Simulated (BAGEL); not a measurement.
**One shape, several levels: C2H6BCl (BMe2Cl)**

We compute a comparison of 3 runs (HF/3-21G, HF/cc-pVDZ, B3LYP/6-31G*) of C2H6BCl (BMe2Cl). 

The calculation is run with BAGEL 1.2.2.

8 further runs of the same task are left out: 7 that didn't finish, 1 set aside as unsound or not needed.

**1. The molecule**

C2H6BCl: 10 atoms, total charge 0, spin state singlet. As SMILES, `CB(C)Cl`. The C2–H3 distance was set to 1.964 Å, away from the relaxed value. At this shape a bond of the SMILES string is far longer than usual.

Bond lengths: B1–C2 1.580 Å, B1–C6 1.580 Å, B1–Cl10 1.713 Å, C2–H4 1.088 Å, C2–H5 1.088 Å, C6–H7 1.091 Å, C6–H8 1.088 Å, C6–H9 1.088 Å. Some angles: C2–B1–C6 121.8°, C2–B1–Cl10 119.1°, C6–B1–Cl10 119.1°, B1–C2–H4 112.6°, B1–C2–H5 113.4°, B1–C6–H7 109.2°, B1–C6–H8 112.5°, B1–C6–H9 113.4°, H4–C2–H5 108.5°, H7–C6–H8 106.3°.

**2. A single-point energy at HF/3-21G (density fitting with qzvpp-jkfit) (run 1)**

File hf.json:

```json
{ "bagel": [

{
  "title": "molecule",
  "basis": "3-21g",
  "df_basis": "qzvpp-jkfit",
  "angstrom": true,
  "geometry": [
    { "atom": "B", "xyz": [   -0.574990,   -0.502984,   -0.823499 ] },
    { "atom": "C", "xyz": [    1.004380,   -0.536504,   -0.828509 ] },
    { "atom": "H", "xyz": [    1.658200,   -0.498920,    1.023510 ] },
    { "atom": "H", "xyz": [    1.439230,    0.329496,   -1.322979 ] },
    { "atom": "H", "xyz": [    1.415250,   -1.435504,   -1.283049 ] },
    { "atom": "C", "xyz": [   -1.379360,    0.857076,   -0.817889 ] },
    { "atom": "H", "xyz": [   -1.524470,    1.193276,   -1.845759 ] },
    { "atom": "H", "xyz": [   -0.844230,    1.654986,   -0.307849 ] },
    { "atom": "H", "xyz": [   -2.370360,    0.770986,   -0.377729 ] },
    { "atom": "Cl", "xyz": [   -1.438960,   -1.982244,   -0.824409 ] }
  ]
},
{
  "title": "hf"
},
{
  "title": "print",
  "file": "orbitals.molden",
  "orbitals": true
}

]}
```

Started as:

```console
$ BAGEL_NUM_THREADS=1 BAGEL hf.json > hf.out
```

Log:

```text
* using 1 threads per process

  ===============================================================
  ===============================================================

  *** Geometry ***

  { "atom" : "B", "xyz" : [     -1.086574,     -0.950502,     -1.556188 ] },
  { "atom" : "C", "xyz" : [      1.898003,     -1.013846,     -1.565655 ] },
  { "atom" : "H", "xyz" : [      3.133544,     -0.942822,      1.934154 ] },
  { "atom" : "H", "xyz" : [      2.719751,      0.622657,     -2.500068 ] },
  { "atom" : "H", "xyz" : [      2.674435,     -2.712709,     -2.424611 ] },
  { "atom" : "C", "xyz" : [     -2.606613,      1.619639,     -1.545586 ] },
  { "atom" : "H", "xyz" : [     -2.880831,      2.254965,     -3.487979 ] },
  { "atom" : "H", "xyz" : [     -1.595363,      3.127470,     -0.581750 ] },
  { "atom" : "H", "xyz" : [     -4.479331,      1.456952,     -0.713804 ] },
  { "atom" : "Cl", "xyz" : [     -2.719240,     -3.745898,     -1.557907 ] },

  Number of auxiliary basis functions:      461

  Since a DF basis is specified, we compute 2- and 3-index integrals:
    o Being stored without compression. Storage requirement is 0.010 GB

  Number of basis functions:       52
  Number of electrons      :       40

    * METHOD: MOLECULE                             0.13

  *** RHF ***

  === Nuclear Repulsion ===
   138.8917992082

      * DIIS with orbital gradients will be used.

  === RHF iteration (3-21g) ===
      0       -560.46149796          0.01806493           0.03
      1       -560.54285838          0.00645550           0.02
      2       -560.55313435          0.00179406           0.03
      3       -560.55424115          0.00043464           0.02
      4       -560.55430666          0.00009747           0.02
      5       -560.55431255          0.00001618           0.02
      6       -560.55431272          0.00000582           0.02
      7       -560.55431274          0.00000233           0.02
      8       -560.55431274          0.00000056           0.03
      9       -560.55431274          0.00000021           0.02
     10       -560.55431274          0.00000009           0.02
     11       -560.55431274          0.00000003           0.02
     12       -560.55431274          0.00000001           0.02
    * SCF iteration converged.

    * Permanent dipole moment:
           (   -0.373651,    -0.708565,     0.302685) a.u.

    * METHOD: HF                                   0.41

    * METHOD: PRINT                                0.00

  ===============================================================
```

Wall time 0.7 s (1 thread of Arm Neoverse V2, shared host).

**3. The energy at HF/cc-pVDZ (density fitting with qzvpp-jkfit) (run 2)**

File input.json:

```json
{ "bagel": [

{
  "title": "molecule",
  "basis": "cc-pvdz.json",
  "df_basis": "qzvpp-jkfit",
  "angstrom": true,
  "geometry": [
    { "atom": "B", "xyz": [      -0.574990,      -0.502984,      -0.823499 ] },
    { "atom": "C", "xyz": [       1.004380,      -0.536504,      -0.828509 ] },
    { "atom": "H", "xyz": [       1.658200,      -0.498920,       1.023510 ] },
    { "atom": "H", "xyz": [       1.439230,       0.329496,      -1.322979 ] },
    { "atom": "H", "xyz": [       1.415250,      -1.435504,      -1.283049 ] },
    { "atom": "C", "xyz": [      -1.379360,       0.857076,      -0.817889 ] },
    { "atom": "H", "xyz": [      -1.524470,       1.193276,      -1.845759 ] },
    { "atom": "H", "xyz": [      -0.844230,       1.654986,      -0.307849 ] },
    { "atom": "H", "xyz": [      -2.370360,       0.770986,      -0.377729 ] },
    { "atom": "Cl", "xyz": [      -1.438960,      -1.982244,      -0.824409 ] }
  ]
},

{
  "title": "hf",
  "charge": 0
},

{
  "title": "print",
  "file": "orbitals.molden",
  "orbitals": true
}

]}
```

The basis set cc-pVDZ is read from a file made from the Basis Set Exchange's data (not shown).

Started as:

```console
$ BAGEL_NUM_THREADS=1 BAGEL input.json > input.out
```

Log:

```text
* using 1 threads per process

  ===============================================================
  ===============================================================

  *** Geometry ***

  { "atom" : "B", "xyz" : [     -1.086574,     -0.950502,     -1.556188 ] },
  { "atom" : "C", "xyz" : [      1.898003,     -1.013846,     -1.565655 ] },
  { "atom" : "H", "xyz" : [      3.133544,     -0.942822,      1.934154 ] },
  { "atom" : "H", "xyz" : [      2.719751,      0.622657,     -2.500068 ] },
  { "atom" : "H", "xyz" : [      2.674435,     -2.712709,     -2.424611 ] },
  { "atom" : "C", "xyz" : [     -2.606613,      1.619639,     -1.545586 ] },
  { "atom" : "H", "xyz" : [     -2.880831,      2.254965,     -3.487979 ] },
  { "atom" : "H", "xyz" : [     -1.595363,      3.127470,     -0.581750 ] },
  { "atom" : "H", "xyz" : [     -4.479331,      1.456952,     -0.713804 ] },
  { "atom" : "Cl", "xyz" : [     -2.719240,     -3.745898,     -1.557907 ] },

  Number of auxiliary basis functions:      461

  Since a DF basis is specified, we compute 2- and 3-index integrals:
    o Being stored without compression. Storage requirement is 0.030 GB

  Number of basis functions:       90
  Number of electrons      :       40

    * METHOD: MOLECULE                             0.19

  *** RHF ***

  === Nuclear Repulsion ===
   138.8917992082

      * DIIS with orbital gradients will be used.

  === RHF iteration (cc-pvdz.json) ===
      0       -563.14761898          0.01526220           0.05
      1       -563.30808189          0.00789903           0.05
      2       -563.34579000          0.00173999           0.05
      3       -563.34868225          0.00050355           0.05
      4       -563.34890537          0.00009347           0.05
      5       -563.34891941          0.00002694           0.05
      6       -563.34892049          0.00000788           0.05
      7       -563.34892057          0.00000235           0.05
      8       -563.34892058          0.00000093           0.05
      9       -563.34892058          0.00000026           0.05
     10       -563.34892058          0.00000010           0.05
     11       -563.34892058          0.00000005           0.05
     12       -563.34892058          0.00000002           0.05
     13       -563.34892058          0.00000001           0.05
    * SCF iteration converged.

    * Permanent dipole moment:
           (   -0.134965,    -0.469248,     0.414586) a.u.

    * METHOD: HF                                   0.79

    * METHOD: PRINT                                0.01

  ===============================================================
```

It took 1.2 s on 1 thread of Arm Neoverse V2, shared host; peak memory 0.12 GiB.

**4. The energy at B3LYP/6-31G(d) (density fitting with qzvpp-jkfit, spherical functions) (run 3)**

File input.json:

```json
{ "bagel" : [

{
  "title" : "molecule",
  "basis" : "6-31gs.json",
  "df_basis" : "qzvpp-jkfit",
  "angstrom" : "true",
  "geometry" : [
    { "atom" : "B", "xyz" : [   -0.574990,   -0.502984,   -0.823499 ] },
    { "atom" : "C", "xyz" : [    1.004380,   -0.536504,   -0.828509 ] },
    { "atom" : "H", "xyz" : [    1.658200,   -0.498920,    1.023510 ] },
    { "atom" : "H", "xyz" : [    1.439230,    0.329496,   -1.322979 ] },
    { "atom" : "H", "xyz" : [    1.415250,   -1.435504,   -1.283049 ] },
    { "atom" : "C", "xyz" : [   -1.379360,    0.857076,   -0.817889 ] },
    { "atom" : "H", "xyz" : [   -1.524470,    1.193276,   -1.845759 ] },
    { "atom" : "H", "xyz" : [   -0.844230,    1.654986,   -0.307849 ] },
    { "atom" : "H", "xyz" : [   -2.370360,    0.770986,   -0.377729 ] },
    { "atom" : "Cl", "xyz" : [   -1.438960,   -1.982244,   -0.824409 ] }
  ]
},
{
  "title" : "ks",
  "xc_func" : "b3lyp"
},
{
  "title" : "print",
  "file" : "orbitals.molden",
  "orbitals" : "true"
}

]}
```

The basis set 6-31G* is read from a file made from the Basis Set Exchange's data (not shown).

Started as:

```console
$ BAGEL_NUM_THREADS=1 BAGEL input.json > input.out
```

Log:

```text
* using 1 threads per process

  ===============================================================
  ===============================================================

  *** Geometry ***

  { "atom" : "B", "xyz" : [     -1.086574,     -0.950502,     -1.556188 ] },
  { "atom" : "C", "xyz" : [      1.898003,     -1.013846,     -1.565655 ] },
  { "atom" : "H", "xyz" : [      3.133544,     -0.942822,      1.934154 ] },
  { "atom" : "H", "xyz" : [      2.719751,      0.622657,     -2.500068 ] },
  { "atom" : "H", "xyz" : [      2.674435,     -2.712709,     -2.424611 ] },
  { "atom" : "C", "xyz" : [     -2.606613,      1.619639,     -1.545586 ] },
  { "atom" : "H", "xyz" : [     -2.880831,      2.254965,     -3.487979 ] },
  { "atom" : "H", "xyz" : [     -1.595363,      3.127470,     -0.581750 ] },
  { "atom" : "H", "xyz" : [     -4.479331,      1.456952,     -0.713804 ] },
  { "atom" : "Cl", "xyz" : [     -2.719240,     -3.745898,     -1.557907 ] },

  Number of auxiliary basis functions:      461

  Since a DF basis is specified, we compute 2- and 3-index integrals:
    o Being stored without compression. Storage requirement is 0.019 GB

  Number of basis functions:       72
  Number of electrons      :       40

    * METHOD: MOLECULE                             0.17

  *** Kohn-Sham DFT ***

    * Removing 18673 points whose weight is below 1.00e-10
    * Grid points: 130387

  === Nuclear Repulsion ===
   138.8917992082

       - DIIS with orbital gradients will be used.

  === KS iteration (b3lyp / 6-31gs.json) ===
      0       -500.53731335          0.13400273           0.28
      1       -416.21813329          0.19385725           0.27
      2       -487.69065449          0.07983861           0.27
      3       -533.95559723          0.13801905           0.27
      4       -539.26467758          0.12804763           0.27
      5       -537.48243102          0.13246759           0.27
[... 46 lines of this table left out ...]
     52       -564.80848346          0.00000003           0.27
     53       -564.80848346          0.00000001           0.27
    * SCF iteration converged.

    * Permanent dipole moment:
           (   -0.201844,    -0.454662,     0.283187) a.u.

    * METHOD: KS                                  15.15

    * METHOD: PRINT                                0.01

  ===============================================================
```

Wall time 16 s (1 thread of Arm Neoverse V2, shared host); peak memory 0.44 GiB.

**5. Overview of the runs**

```tsv
run	level	energy (Eh)	dipole moment (D)	HOMO energy (eV)	LUMO energy (eV)	wall time
1	HF/3-21G (density fitting with qzvpp-jkfit)	-560.554313	2.18	-10.57	1.17	0.7 s
2	HF/cc-pVDZ (density fitting with qzvpp-jkfit)	-563.348921	1.63	-10.52	1.03	1.2 s
3	B3LYP/6-31G* (density fitting with qzvpp-jkfit, spherical functions)	-564.808483	1.45	-7.80	-2.57	16 s
```

**6. What came out**

| quantity | value |
| --- | --- |
| run 3: total energy | -564.80848 Eh |
| run 3: dipole moment | 1.45 D |
| run 3: HOMO energy | -7.80 eV |
| run 3: LUMO energy | -2.57 eV |
| run 3: HOMO–LUMO gap | 5.23 eV |

What this shows: The dipole moment (its size) runs from 1.45 D (B3LYP/6-31G*) to 2.18 D (HF/3-21G). The two ends differ in method and basis. The HOMO–LUMO gap runs from 5.23 eV (B3LYP/6-31G*) to 11.74 eV (HF/3-21G). All runs together took 17 s, the longest 16 s.
